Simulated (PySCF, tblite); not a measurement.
**Ge2H11NSi2: geometry, infrared bands and NMR shifts**

Aim: predict the infrared bands and NMR shifts of Ge2H11NSi2 (`[SiH3][NH][GeH2][GeH2][SiH3]`).

The runs use tblite 0.8.0 and PySCF 2.14.0, with density-fitted response routines of our own; the level of theory stands in each step. All values are computed, except where a source is named. Atoms are numbered from 0 throughout.

**1. The molecule as given**

16 atoms, charge 0, multiplicity 1; geometry from: force field or distance geometry start.

Bonds of the start (Å): Si0–N1 1.78, N1–Ge2 1.88, Ge2–Ge3 2.38, Ge3–Si4 2.30, Si0–H5 1.46, Si0–H6 1.48, Si0–H7 1.47, N1–H8 1.05, Ge2–H9 1.56, Ge2–H10 1.54, Ge3–H11 1.56, Ge3–H12 1.57, Si4–H13 1.47, Si4–H14 1.48, Si4–H15 1.47.

**2. Geometry optimisation with GFN2-xTB**

What the job is given:

```
{"job": {"kind": "relax", "xc": "GFN2-xTB", "basis": "xTB"}, "charge": 0, "multiplicity": 1}
Si    -1.967900     0.650100    -1.144900
N     -0.868700     1.689100    -0.202900
Ge    -0.551500     0.830600     1.444300
Ge     0.645600    -1.198200     1.091200
Si     2.293600    -0.843400    -0.472200
H     -1.345600    -0.643700    -1.427400
H     -2.283700     1.321300    -2.422100
H     -3.218000     0.448000    -0.389700
H      0.052900     1.695900    -0.701000
H     -1.914000     0.534900     2.148600
H      0.283700     1.765500     2.340800
H     -0.329500    -2.296900     0.578600
H      1.277900    -1.666200     2.445200
H      3.211100     0.205200    -0.000600
H      1.665900    -0.397300    -1.735000
H      3.040600    -2.085900    -0.692000
```

On the command line:

```sh
> OMP_NUM_THREADS=1 python probes_run.py task.json out
```

One launch serves the whole session: the jobs run in the order shown.

Log:

```text
step      E/eV     max force
  0    -431.67626    1.305
  1    -431.74396    0.931
  2    -431.81733    0.923
  3    -431.85840    0.728
  4    -431.91759    0.547
  5    -431.94655    0.412
  6    -431.96850    0.415
  7    -431.98416    0.404
  8    -432.00823    0.549
  9    -432.02642    0.455
 10    -432.03921    0.276
 11    -432.04626    0.260
 12    -432.05120    0.200
 13    -432.05570    0.189
 14    -432.05939    0.124
 15    -432.06263    0.144
 16    -432.06552    0.128
 17    -432.06796    0.126
 18    -432.07003    0.111
 19    -432.07183    0.098
 20    -432.07382    0.107
 21    -432.07632    0.157
 22    -432.07904    0.167
 23    -432.08166    0.156
 24    -432.08411    0.114
 25    -432.08624    0.099
 26    -432.08797    0.113
 27    -432.08943    0.105
 28    -432.09079    0.084
 29    -432.09224    0.169
 30    -432.09384    0.138
 31    -432.09535    0.071
 32    -432.09617    0.071
 33    -432.09674    0.073
 34    -432.09784    0.132
 35    -432.09916    0.151
 36    -432.10066    0.116
 37    -432.10163    0.057
 38    -432.10212    0.059
 39    -432.10255    0.066
 40    -432.10317    0.069
 41    -432.10391    0.081
 42    -432.10462    0.065
 43    -432.10519    0.050
 44    -432.10569    0.054
 45    -432.10630    0.079
 46    -432.10720    0.105
 47    -432.10831    0.093
 48    -432.10934    0.085
 49    -432.11006    0.083
 50    -432.11057    0.053
 51    -432.11098    0.042
 52    -432.11138    0.048
 53    -432.11183    0.073
 54    -432.11230    0.078
 55    -432.11273    0.052
 56    -432.11309    0.051
 57    -432.11343    0.051
 58    -432.11378    0.053
 59    -432.11411    0.049
 60    -432.11438    0.083
 61    -432.11459    0.048
 62    -432.11489    0.058
 63    -432.11562    0.097
 64    -432.11630    0.087
 65    -432.11688    0.060
 66    -432.11715    0.046
 67    -432.11729    0.019
 68    -432.11736    0.021
 69    -432.11742    0.027
 70    -432.11752    0.032
 71    -432.11769    0.036
 72    -432.11797    0.051
 73    -432.11831    0.049
 74    -432.11857    0.028
 75    -432.11871    0.025
 76    -432.11880    0.024
 77    -432.11897    0.037
 78    -432.11922    0.043
 79    -432.11948    0.035
 80    -432.11961    0.018
 81    -432.11966    0.016
 82    -432.11970    0.016
 83    -432.11978    0.021
 84    -432.11992    0.030
 85    -432.12009    0.030
 86    -432.12021    0.017
 87    -432.12025    0.013
 88    -432.12027    0.013
 89    -432.12030    0.014
 90    -432.12036    0.023
 91    -432.12045    0.030
 92    -432.12054    0.025
 93    -432.12059    0.015
 94    -432.12062    0.015
 95    -432.12065    0.015
 96    -432.12071    0.022
 97    -432.12082    0.035
 98    -432.12097    0.039
 99    -432.12110    0.027
100    -432.12116    0.019
101    -432.12119    0.021
102    -432.12123    0.023
103    -432.12134    0.033
104    -432.12157    0.051
105    -432.12193    0.060
106    -432.12229    0.049
107    -432.12250    0.032
108    -432.12260    0.027
109    -432.12266    0.036
110    -432.12276    0.038
111    -432.12295    0.028
112    -432.12306    0.019
113    -432.12316    0.017
114    -432.12321    0.014
115    -432.12326    0.020
116    -432.12330    0.017
117    -432.12335    0.013
118    -432.12338    0.010
```

Relaxation path: (not every step is listed)

```csv
step,energy from step 0 (eV),largest force (eV/Å)
0,0.0000,1.3052
1,-0.0677,0.9307
2,-0.1411,0.9232
3,-0.1821,0.7284
4,-0.2413,0.5466
5,-0.2703,0.4116
6,-0.2922,0.4148
7,-0.3079,0.4041
8,-0.3320,0.5488
18,-0.3938,0.1111
28,-0.4145,0.0843
38,-0.4259,0.0587
48,-0.4331,0.0846
58,-0.4375,0.0530
68,-0.4411,0.0205
78,-0.4430,0.0426
88,-0.4440,0.0133
98,-0.4447,0.0387
108,-0.4463,0.0270
113,-0.4469,0.0174
114,-0.4469,0.0145
115,-0.4470,0.0204
116,-0.4470,0.0171
117,-0.4471,0.0130
118,-0.4471,0.0100
```

Distances of close pairs at the start and the end, largest changes first:

```csv
bond,before (Å),after (Å),change (Å)
Si0–N1,1.782,1.726,-0.056
N1–Ge2,1.884,1.834,-0.050
Ge3–Si4,2.299,2.349,+0.049
Ge3–H12,1.566,1.519,-0.047
Ge2–H9,1.562,1.516,-0.046
N1–H8,1.048,1.008,-0.040
Ge3–H11,1.556,1.518,-0.037
Ge2–Ge3,2.382,2.404,+0.022
```

The next job starts from the end point, and lists it.

**3. Vibrational analysis with GFN2-xTB**

What the job is given:

```
{"job": {"kind": "ir", "xc": "GFN2-xTB", "basis": "xTB"}, "charge": 0, "multiplicity": 1}
Si    -1.995230     0.711612    -1.282956
N     -1.175262     1.574982    -0.033856
Ge    -0.594031     0.793163     1.520080
Ge     0.796400    -1.131376     1.140729
Si     2.426917    -1.107067    -0.549391
H     -1.169492    -0.367786    -1.861810
H     -2.300277     1.707154    -2.309741
H     -3.182247     0.117163    -0.669478
H     -0.608420     2.343311    -0.356119
H     -1.874329     0.492793     2.275196
H      0.058562     1.945504     2.267792
H     -0.152338    -2.306799     0.986555
H      1.406921    -1.481387     2.486581
H      3.467575    -0.124537    -0.230692
H      1.828735    -0.737598    -1.834451
H      3.058917    -2.420186    -0.687467
```

Log:

```text
mode    cm-1     km/mol
  1      24.8      0.10
  2      37.5      0.05
  3      43.0      0.68
  4      52.0      1.33
  5      78.0      0.03
  6     128.2      0.77
  7     159.6      9.65
  8     230.2      6.61
  9     245.2     21.68
 10     323.2     51.25
 11     348.8     48.59
 12     365.0     27.80
 13     452.2     14.86
 14     460.2     25.71
 15     497.8     29.25
 16     570.8     25.31
 17     575.8    445.01
 18     595.9    380.87
 19     619.9    123.53
 20     673.7    100.35
 21     692.2    255.55
 22     741.3    273.37
 23     778.5    383.31
 24     784.6     70.91
 25     787.4    157.57
 26     805.9    307.12
 27     815.8    130.54
 28     818.6    472.88
 29     885.7    193.63
 30     917.9    212.24
 31    1135.3    148.18
 32    1800.6    439.56
 33    1828.0    366.74
 34    1884.2    238.32
 35    1898.1   1006.54
 36    2116.5    366.30
 37    2227.7    222.02
 38    2240.5    329.91
 39    2247.4    326.83
 40    2250.8    141.46
 41    2260.8    435.67
 42    3449.6      2.29
```

Which atoms move in the most intense modes:

```csv
cm⁻¹,km/mol,atoms
576,445.0,"H11 43 %, H10 29 %"
596,380.9,H12 60 %
778,383.3,"H15 31 %, H14 31 %, H13 19 %"
819,472.9,"H7 27 %, H5 26 %, H10 16 %, H9 15 %"
1801,439.6,"H10 58 %, H9 30 %"
1828,366.7,"H12 45 %, H11 43 %"
1898,1006.5,"H11 34 %, H12 29 %, H9 20 %, H10 14 %"
2261,435.7,"H6 65 %, H7 30 %"
```

**4. NMR shieldings: PBE0/pcSseg-1**

Settings changed since step 3:

```diff
@@ -1,2 +1,2 @@
-{"job": {"kind": "ir", "xc": "GFN2-xTB", "basis": "xTB"}, "charge": 0, "multiplicity": 1}
+{"job": {"kind": "nmr", "xc": "PBE0", "basis": "pcSseg-1"}, "charge": 0, "multiplicity": 1}
 Si    -1.995230     0.711612    -1.282956
```

With the program's defaults for keys left out, this is: GIAO PBE0/pcSseg-1 NMR shielding, non-relativistic, gas phase.

Log:

```text
coarse grid: 59968 points
cycle   1  E = -4792.9600577980  dE = -1.279e+00  |g| = 1.238e+00  |ddm| = 3.757e+00
cycle   2  E = -4792.8527165278  dE =  1.073e-01  |g| = 1.349e+00  |ddm| = 1.450e+00
cycle   3  E = -4793.0566551810  dE = -2.039e-01  |g| = 2.485e-01  |ddm| = 1.144e+00
cycle   4  E = -4793.0693765506  dE = -1.272e-02  |g| = 7.919e-02  |ddm| = 2.750e-01
cycle   5  E = -4793.0703409187  dE = -9.644e-04  |g| = 1.025e-02  |ddm| = 7.040e-02
cycle   6  E = -4793.0703643683  dE = -2.345e-05  |g| = 2.192e-03  |ddm| = 1.554e-02
cycle   7  E = -4793.0703659988  dE = -1.631e-06  |g| = 4.470e-04  |ddm| = 3.533e-03
final grid: 120016 points
cycle   8  E = -4793.0703185930  dE = -7.172e-08  |g| = 4.203e-04  |ddm| = 2.113e-03
cycle   9  E = -4793.0703185868  dE =  6.250e-09  |g| = 4.750e-04  |ddm| = 7.706e-04
cycle  10  E = -4793.0703186177  dE = -3.091e-08  |g| = 6.790e-05  |ddm| = 4.032e-04
cycle  11  E = -4793.0703186187  dE = -9.722e-10  |g| = 1.065e-05  |ddm| = 6.402e-05
converged SCF energy = -4793.0703186187

GIAO shielding tensors (ppm)
atom      isotropic    diamagn.    paramagn.     s11        s22        s33       span
  0 Si     401.987     880.627    -478.640    353.634    378.668    473.659    120.025
  1 N      277.955     327.919     -49.964    246.191    275.179    312.496     66.305
  2 Ge    1438.914    2755.285   -1316.371   1259.305   1432.048   1625.390    366.085
  3 Ge    1726.164    2758.990   -1032.826   1684.535   1717.577   1776.380     91.845
  4 Si     458.194     879.979    -421.785    449.109    453.842    471.632     22.523
  5 H       26.890      31.302      -4.412     22.116     27.381     31.173      9.058
  6 H       26.892      29.210      -2.319     23.130     24.451     33.094      9.963
  7 H       27.090      29.941      -2.850     23.692     24.950     32.629      8.936
  8 H       32.593      34.012      -1.420     22.733     29.303     45.742     23.009
  9 H       26.540      29.144      -2.605     19.342     22.150     38.128     18.786
 10 H       26.647      28.886      -2.238     19.676     22.265     38.000     18.324
 11 H       28.153      30.712      -2.558     21.346     23.126     39.988     18.642
 12 H       28.548      29.990      -1.443     21.475     22.936     41.232     19.756
 13 H       28.015      28.605      -0.591     24.137     25.733     34.175     10.038
 14 H       27.918      29.044      -1.126     23.403     26.996     33.354      9.951
 15 H       27.914      28.171      -0.256     23.878     25.170     34.695     10.818
```

It took 45 s on 1 thread of Arm Neoverse V1, shared host; peak memory 1 GiB.

The references, computed at this level on geometries of the same kind, shield at (ppm): 1H TMS 31.72, 29Si TMS 349.2, 15N NH3 267.7, 73Ge GeMe4 1331. Their shielding less the atom's gives the shift. The references are single molecules in the gas phase, so shifts against H2O, NH3, PH3, H3PO4 or CFCl3 are not on the usual liquid scales and can be off by tens of ppm. Atoms listed in one row are averaged.

```csv
atoms,environment,σ (ppm),δ (ppm)
"H9, H10","hydrogen on a germanium bonded to Ge, N",26.59,5.12
"H5, H6, H7",hydrogen on a silicon bonded to N,26.96,4.76
"H13, H14, H15",hydrogen on a silicon bonded to Ge,27.95,3.77
"H11, H12","hydrogen on a germanium bonded to Ge, Si",28.35,3.37
H8,"hydrogen on a nitrogen bonded to Ge, Si",32.59,-0.88
Si0,"silicon bonded to N, 3 H",402.0,-52.8
Si4,"silicon bonded to Ge, 3 H",458.2,-109.0
N1,"nitrogen bonded to Ge, Si, H",278.0,-10.2
Ge2,"germanium bonded to Ge, N, 2 H",1439,-108
Ge3,"germanium bonded to Ge, Si, 2 H",1726,-395
```

Charges from the same density, by scheme (e):

```csv
atoms,Mulliken,IAO,Hirshfeld,ESP fit
Si0,0.62,0.74,0.33,0.47
N1,-0.87,-0.90,-0.34,-0.73
Ge2,0.42,0.52,0.29,0.30
Ge3,-0.33,0.03,0.13,0.01
Si4,0.40,0.33,0.23,0.28
```

Mayer bond orders: Si0–N1 0.99, N1–Ge2 0.85, Ge2–Ge3 0.89, Ge3–Si4 0.88.

**5. Summary of results**

```
                                                              quantity                              value
                             strongest single infrared mode (GFN2-xTB)             1898 cm⁻¹, 1007 km/mol
                                          zero-point energy (GFN2-xTB)                      57.0 kcal/mol
1H shifts against TMS (PBE0/pcSseg-1, means over atoms taken as alike)  5.12, 4.76, 3.77, 3.37, -0.88 ppm
                               29Si shifts against TMS (PBE0/pcSseg-1)                  -52.8, -109.0 ppm
                                15N shifts against NH3 (PBE0/pcSseg-1)                          -10.2 ppm
                             73Ge shifts against GeMe4 (PBE0/pcSseg-1)                     -108, -395 ppm
```

Relaxing lowered the energy by 0.447 eV in 118 steps; the close pair that moved most is Si0–N1, from 1.782 to 1.726 Å. All 42 modes are real, so the xTB geometry is a minimum. The strongest single mode, at 1898 cm⁻¹, is carried by H11, H12, H9, H10. Unscaled tight-binding wavenumbers are off by several per cent, some by more. Its intensities can rank the bands wrongly. At PBE0/pcSseg-1: Shielding is most anisotropic at Ge2 (span 366 ppm, paramagnetic term -1316 ppm). Spin-orbit coupling is left out, which matters for shieldings and couplings at and beside the heavy atoms.
